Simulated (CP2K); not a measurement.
# ScF3 (SMILES [F][Sc]([F])[F]): SVWN5/def2-SVPD

Aim: the energy change on altering one bond length of ScF3 at SVWN5/def2-SVPD, from 2 runs. 

The results are computed with CP2K 2026.2.

2 further runs of the same task are left out: 2 that didn't finish.

## Step 1: Starting point

The species is ScF3 (4 atoms), meant as a singlet with charge 0. As SMILES, `[F][Sc]([F])[F]`. The shape is that of a PBE0-D4/def2-TZVP optimisation.

Bond lengths: F1–Sc2 1.838 Å, Sc2–F3 1.838 Å, Sc2–F4 1.838 Å. Angles: F1–Sc2–F3 120.0°, F1–Sc2–F4 120.0°, F3–Sc2–F4 120.0°.

## Step 2: The energy at SVWN5/def2-SVPD

File calc.inp:

```
&global
   project calc
   run_type ENERGY
   print_level MEDIUM
&end global

&force_eval
   method QUICKSTEP
   &dft
      basis_set_file_name ./def2_svpd.basis
      potential_file_name POTENTIAL
      &qs
         method GAPW
         eps_default 1.0E-10
      &end qs
      ! plane-wave cutoff in Ry
      &mgrid
         cutoff 280
         rel_cutoff 50
         ngrids 4
      &end mgrid
      ! isolated system
      &poisson
         periodic NONE
         poisson_solver MULTIPOLE
      &end poisson
      ! SCF settings
      &scf
         scf_guess ATOMIC
         eps_scf 1.0E-06
         max_scf 50
         &ot
            minimizer DIIS
            preconditioner FULL_ALL
         &end ot
         &outer_scf
            eps_scf 1.0E-06
            max_scf 5
         &end outer_scf
      &end scf
      &xc
         &xc_functional
            &lda_x
            &end lda_x
            &lda_c_vwn
            &end lda_c_vwn
         &end xc_functional
      &end xc
      &print
         &moments
            periodic F
            reference COM
            max_moment 1
         &end moments
         &mo_cubes
            nlumo 1
            nhomo -1
            write_cube F
         &end mo_cubes
         &lowdin ON
         &end lowdin
         &hirshfeld OFF
         &end hirshfeld
      &end print
   &end dft
   ! structure
   &subsys
      ! vacuum box
      &cell
         abc 10.1 11.7 11.2
         periodic NONE
      &end cell
      &coord
         UNIT bohr
         F      1.6312116     0.6179404     3.0012630
         Sc     0.0264562    -0.0281569    -0.0096376
         F     -0.3195527    -3.2985170    -1.1245760
         F     -1.2330463     2.5945940    -1.9054109
      &end coord
      &topology
         &center_coordinates
         &end center_coordinates
      &end topology
      &kind F
         basis_set def2-SVPD
         potential ALL
         lebedev_grid 194
         radial_grid 100
      &end kind
      &kind Sc
         basis_set def2-SVPD
         potential ALL
         lebedev_grid 194
         radial_grid 100
      &end kind
   &end subsys
&end force_eval
```

Launch:

```console
$ OMP_NUM_THREADS=1 cp2k.psmp -i calc.inp -o calc.out
```

The program printed:

```text
CP2K| version string:                                       CP2K version 2026.2
[...]
 GLOBAL| Method name                                                        CP2K
[...]
 GLOBAL| Run type                                                         ENERGY
[...]
 DFT| Spin restricted Kohn-Sham (RKS) calculation                            RKS
 DFT| Multiplicity                                                             1
[...]
 DFT| Charge                                                                   0
[...]
 FUNCTIONAL| LDA_X:
[...]
 FUNCTIONAL| LDA_C_VWN:
[...]
 QS| Method:                                                                GAPW
[...]
 QS| Density cutoff [a.u.]:                                                140.0
[...]
 QS| Relative density cutoff [a.u.]:                                        25.0
[...]
                             - Atoms:                                          4
[...]
                             - Spherical basis functions:                    103
[...]
 Number of electrons:                                                         48
[...]
     1 OT DIIS     0.15E+00    0.6     0.39134062     -1018.2991955340 -1.02E+03
[...]
     7 OT DIIS     0.15E+00    0.6     0.00000014     -1056.3816891940 -4.77E-10
  *** SCF run converged in     7 steps ***
[...]
  Overlap energy of the core charge distribution:               0.00000000000071
  Self energy of the core charge distribution:               -636.81693054083689
  Core Hamiltonian energy:                                   -468.02210064206338
  Hartree energy:                                              98.09503219295787
  Exchange-correlation energy:                                -17.47120654404456
[...]
                     Mulliken Population Analysis
 #  Atom  Element  Kind  Atomic population                           Net charge
       1     F        1          9.589285                             -0.589285
       2     Sc       2         19.232631                              1.767369
       3     F        1          9.588870                             -0.588870
       4     F        1          9.589214                             -0.589214
 # Total charge                             48.000000                 -0.000000
[...]
  Dipole moment [Debye]
    X=  0.3129268E-02 Y=  0.2595866E-02 Z=  0.1193491E-02  Total=      0.0042374
[...]
 HOMO - LUMO gap [eV] :    5.751562
 ENERGY| Total FORCE_EVAL ( QS ) energy [hartree]          -1056.381689193989132
[...]
```

It took 38 s on 1 thread of Arm Neoverse V2, shared host; peak memory 0.69 GiB.

## Step 3: The distorted shape, same level

File job.inp:

```
&force_eval
  method QS
  &dft
    basis_set_file_name ./def2_svpd.basis
    potential_file_name POTENTIAL
    &qs
      method GAPW
      eps_default 1.0E-10
    &end qs
    &mgrid
      cutoff 280
      rel_cutoff 50
      ngrids 4
    &end mgrid
    &poisson
      periodic NONE
      poisson_solver MULTIPOLE
    &end poisson
    &scf
      scf_guess ATOMIC
      eps_scf 1.0E-06
      max_scf 30
      &ot
        minimizer DIIS
        preconditioner FULL_ALL
      &end ot
      &outer_scf
        eps_scf 1.0E-06
        max_scf 8
      &end outer_scf
    &end scf
    &xc
      &xc_functional
        &lda_x
        &end lda_x
        &lda_c_vwn
        &end lda_c_vwn
      &end xc_functional
    &end xc
    &print
      &moments
        periodic F
        reference COM
        max_moment 1
      &end moments
      &mo_cubes
        nlumo 1
        nhomo -1
        write_cube F
      &end mo_cubes
      &lowdin ON
      &end lowdin
      &hirshfeld OFF
      &end hirshfeld
    &end print
  &end dft
  &subsys
    &cell
      abc 10.5 11.7 12
      periodic NONE
    &end cell
    &coord
      F      6.220140     6.534191     7.696555
      Sc     4.946360     6.021350     5.306645
      F      4.763260     4.290750     4.716645
      F      4.279860     7.409250     4.303445
    &end coord
    &kind F
      basis_set def2-SVPD
      potential ALL
      lebedev_grid 194
      radial_grid 100
    &end kind
    &kind Sc
      basis_set def2-SVPD
      potential ALL
      lebedev_grid 194
      radial_grid 100
    &end kind
  &end subsys
&end force_eval
&global
  project job
  run_type ENERGY
  print_level MEDIUM
&end global
```

Launch:

```console
$ OMP_NUM_THREADS=1 cp2k.psmp job.inp > job.out
```

The program printed:

```text
CP2K| version string:                                       CP2K version 2026.2
[...]
 GLOBAL| Method name                                                        CP2K
[...]
 GLOBAL| Run type                                                         ENERGY
[...]
 DFT| Spin restricted Kohn-Sham (RKS) calculation                            RKS
 DFT| Multiplicity                                                             1
[...]
 DFT| Charge                                                                   0
[...]
 FUNCTIONAL| LDA_X:
[...]
 FUNCTIONAL| LDA_C_VWN:
[...]
 QS| Method:                                                                GAPW
[...]
 QS| Density cutoff [a.u.]:                                                140.0
[...]
 QS| Relative density cutoff [a.u.]:                                        25.0
[...]
                             - Atoms:                                          4
[...]
                             - Spherical basis functions:                    103
[...]
 Number of electrons:                                                         48
[...]
     1 OT DIIS     0.15E+00    0.6     0.32283229     -1035.1520049268 -1.04E+03
[...]
    13 OT DIIS     0.15E+00    0.7     0.00000018     -1056.2727149136 -3.86E-10
  *** SCF run converged in    13 steps ***
[...]
  Overlap energy of the core charge distribution:               0.00000000000047
  Self energy of the core charge distribution:               -636.81693054083689
  Core Hamiltonian energy:                                   -468.46550455968236
  Hartree energy:                                              98.52772693806703
  Exchange-correlation energy:                                -17.33668475199774
[...]
                     Mulliken Population Analysis
 #  Atom  Element  Kind  Atomic population                           Net charge
       1     F        1          9.656851                             -0.656851
       2     Sc       2         19.265948                              1.734052
       3     F        1          9.538477                             -0.538477
       4     F        1          9.538724                             -0.538724
 # Total charge                             48.000000                  0.000000
[...]
  Dipole moment [Debye]
    X= -0.2147426E+01 Y= -0.8610486E+00 Z= -0.4015406E+01  Total=      4.6342560
[...]
 WARNING : did not converge in ot_eigensolver
 number of iterations          299  exceeded maximum
 current gradient / target gradient   4.3935914465005454E-005  /    1.0000000000000001E-005
[...]
 HOMO - LUMO gap [eV] :    1.360955
 ENERGY| Total FORCE_EVAL ( QS ) energy [hartree]          -1056.272714913638993
[...]
```

Run time: 31 s. Hardware: 1 thread of Arm Neoverse V2, shared host; peak memory 0.71 GiB.

## Step 4: Summary of results

At SVWN5/def2-SVPD:

| quantity | value |
| --- | --- |
| first shape: total energy | -1056.38169 Eh |
| first shape: dipole moment | 0.00 D |
| first shape: HOMO energy | -9.58 eV |
| first shape: LUMO energy | -3.83 eV |
| first shape: HOMO–LUMO gap | 5.75 eV |
| distorted shape: total energy | -1056.27271 Eh |
| distorted shape: dipole moment | 4.63 D |
| distorted shape: HOMO energy | -6.67 eV |
| distorted shape: LUMO energy | -5.31 eV |
| distorted shape: HOMO–LUMO gap | 1.36 eV |
| energy change with the F1–Sc2 bond stretched from 1.838 to 2.756 Å | 2.965 eV |

What this shows: With the F1–Sc2 bond stretched from 1.838 to 2.756 Å the energy rises by 2.97 eV (68 kcal/mol). The first shape isn't relaxed at this level, so the change isn't measured from a minimum. 
